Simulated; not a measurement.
# Ge2Se2O: the cost of one run

Program: an electronic-structure code. Level of theory: DFT PBE+D3(BJ), scalar-relativistic, plane waves, PAW. These are calculated values, not measurements.

1 further run of the same task is left out (set aside as unsound or not needed).

### Step 1. The structure to begin with

Symmetry: P1, No. 1, triclinic system. Conventional cell: a = 3.962 Å, b = 4.235 Å, c = 19.703 Å, α = 90.00°, β = 90.00°, γ = 90.00°. Ge (site symmetry 1) is surrounded by 3 Se at 2.54 to 2.66 Å. Around Se (site symmetry 1) lie 1 O at 2.30 Å and 3 Ge at 2.54 to 2.66 Å. Se (site symmetry 1) is surrounded by 3 Ge at 2.54 to 2.66 Å. Around O (site symmetry 1) lie 1 Se at 2.30 Å.

As a file:

```cif
data_structure
_symmetry_space_group_name_H-M 'P1'
_symmetry_Int_Tables_number 1
_cell_length_a 3.9621
_cell_length_b 4.2351
_cell_length_c 19.7029
_cell_angle_alpha 90.000
_cell_angle_beta 90.000
_cell_angle_gamma 90.000
_cell_volume 330.61
loop_
_atom_site_label
_atom_site_type_symbol
_atom_site_symmetry_multiplicity
_atom_site_Wyckoff_symbol
_atom_site_fract_x
_atom_site_fract_y
_atom_site_fract_z
_atom_site_occupancy
Ge1 Ge 1 a 0.75000 0.92938 0.66951 1
Ge2 Ge 1 a 0.25000 0.42938 0.79235 1
Se1 Se 1 a 0.25000 0.51062 0.66488 1
Se2 Se 1 a 0.75000 0.01062 0.79698 1
O1 O 1 a 0.08333 0.51062 0.55322 1
```

This is the geometry of the first run shown, built on a cell relaxed beforehand with the same method.

### Step 2. The scan

Atoms count from 1 in the order of the input.

O is moved over the surface cell at a fixed height above a rigid substrate; the origin of the map has the adsorbate above Se3; the height is held at 2.20 Å.

First coordinate, position of O5 along the first surface vector, from above Se3: 6 values from 0.000 to 0.833, periodic. Second coordinate, position of O5 along the second surface vector, from above Se3: 6 values from 0.000 to 0.833, periodic.

Nothing else is relaxed. Points are written as (first, second).

The two vectors of the plane (Å): (4.235, 0.000, 0.000); (0.000, 3.962, 0.000).

### Step 3. The run at (0/6, 1/6) of the map's two axes

The cell repeats along c, and a dipole correction in the vacuum removes the field between the copies.

input.yaml reads:

```yaml
crystal:
  lattice:
    - [4.2351072793, 0.0, 0.0]
    - [0.0, 3.9620833977, 0.0]
    - [0.0, 0.0, 19.7028722899]
  atoms:
    - { symbol: Ge, position: [0.0706158829, 0.25, 0.3304911327] }
    - { symbol: Ge, position: [0.5706158829, 0.75, 0.2076472734] }
    - { symbol: Se, position: [0.4893841171, 0.75, 0.3351223209] }
    - { symbol: Se, position: [0.9893841171, 0.25, 0.2030160852] }
    - { symbol: O, position: [0.4893841171, 0.9166666667, 0.4467811678], spin: 2.0 }
basis:
  ecutwfc: 420
kpoints:
  mp_grid: { grid: [6, 7, 1] }
hamiltonian:
  xc: pbe
  pseudopotentials: { kind: paw, paw: { folder: soft_1 } }
  dispersion: d3bj
scf:
  occupations: { method: gaussian, width: 0.05 }
output:
  forces: true
  eigenvalues: true
  populations: true
magnetization:
  spin_polarized: true
efield:
  axis: 3
  dipole_correction: true
  ramp_width: 0.04
```

The run is started by

```
dft run input.yaml --threads 2 --pin off --max-ram 6144MiB --backend cpu --events-out ev --progress --plain --runs-dir out
```

What time and memory should one allow on 2 threads of Intel Xeon 6975P-C (Granite Rapids), shared host?

About 33 s, with a peak of 0.82 GiB.
